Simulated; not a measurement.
I need a ladder of methods at one geometry of C₂H₆BP, SMILES C#C[BH2-][PH3+]. Use the program's Python interface. Use (for the species named): revPBE, def2-SVP basis, multiplicity 1. The script varies functional: revpbe, blyp, r2scan0, hse06, pbe.

`c2h6bp.xyz`
```text
10

C     2.38420   -0.41400    0.24710
C     1.31180    0.13430    0.20030
B    -0.06170    0.83680    0.14040
P    -1.40550   -0.43380   -0.26610
H     3.32570   -0.89550    0.28820
H    -0.29700    1.33900    1.19440
H    -0.04170    1.67640   -0.70410
H    -2.65590    0.21020   -0.31990
H    -1.12900   -1.02720   -1.51240
H    -1.43090   -1.42610    0.73210
```

Script `run_methods.py`:
```python
from pathlib import Path
import warnings

import dft as az
import numpy as np


def main() -> None:
    warnings.simplefilter('ignore', az.DeckWarning)

    c2h6bp = az.Crystal.molecule_from_extxyz('c2h6bp.xyz')

    calc = c2h6bp.calculation().basis(gaussian='def2-SVP')

    print('functional    E (Ha)        dipole (D)   HOMO (eV)  LUMO (eV)')
    for name in ['revpbe', 'blyp', 'r2scan0', 'hse06', 'pbe']:
        data = calc.functional(name).forces().orbitals().run(runs_dir='runs').report
        lines = Path(data['orbitals_path']).read_text().splitlines()
        field_of = lambda key: [line.split('=')[1].strip() for line in lines if line.startswith(key)]
        orbitals = [(27.211386 * float(e), s, float(n)) for e, s, n in zip(field_of('Ene='), field_of('Spin='), field_of('Occup='))]
        homo = max(e for e, _, n in orbitals if n > 0.5)
        lumo = min(e for e, _, n in orbitals if n < 0.5)
        dipole = 4.803205 * np.linalg.norm(data['charge_distribution']['dipole_moment_e_ang'])
        print(f'{name:10s} {data["free_energy_ev"] / 27.211386246:14.6f} {dipole:9.3f} {homo:11.3f} {lumo:10.3f}')


if __name__ == '__main__':
    main()
```

Output of `python run_methods.py`:
```text
functional    E (Ha)        dipole (D)   HOMO (eV)  LUMO (eV)
revpbe        -445.651347     5.221      -5.350     -0.825
blyp          -445.676663     5.249      -5.186     -0.840
r2scan0       -445.635684     5.437      -6.797      0.364
hse06         -445.465284     5.378      -6.218     -0.329
pbe           -445.427460     5.224      -5.390     -0.876
```

Total energies depend on the basis set; only differences at equal settings carry meaning. The geometry is a force-field or estimated start, not a minimum of this method, and the basis set is short of its limit. A lower total doesn't mark the better method: functionals have no common bound, and MP2 and coupled cluster aren't variational. Levels such as HOMO and LUMO are orbital energies: with these approximate functionals they aren't the ionisation energy and electron affinity, and their gap isn't the fundamental gap. hse06 follows the composition of plane-wave codes, whose totals differ by tens of mHa, up to about 0.1 Ha, from the form usual in Gaussian-basis programs (wpbeh). The whole script took 17 s on 1 thread of Arm Neoverse V1 (shared host), peak memory 0.25 GiB.
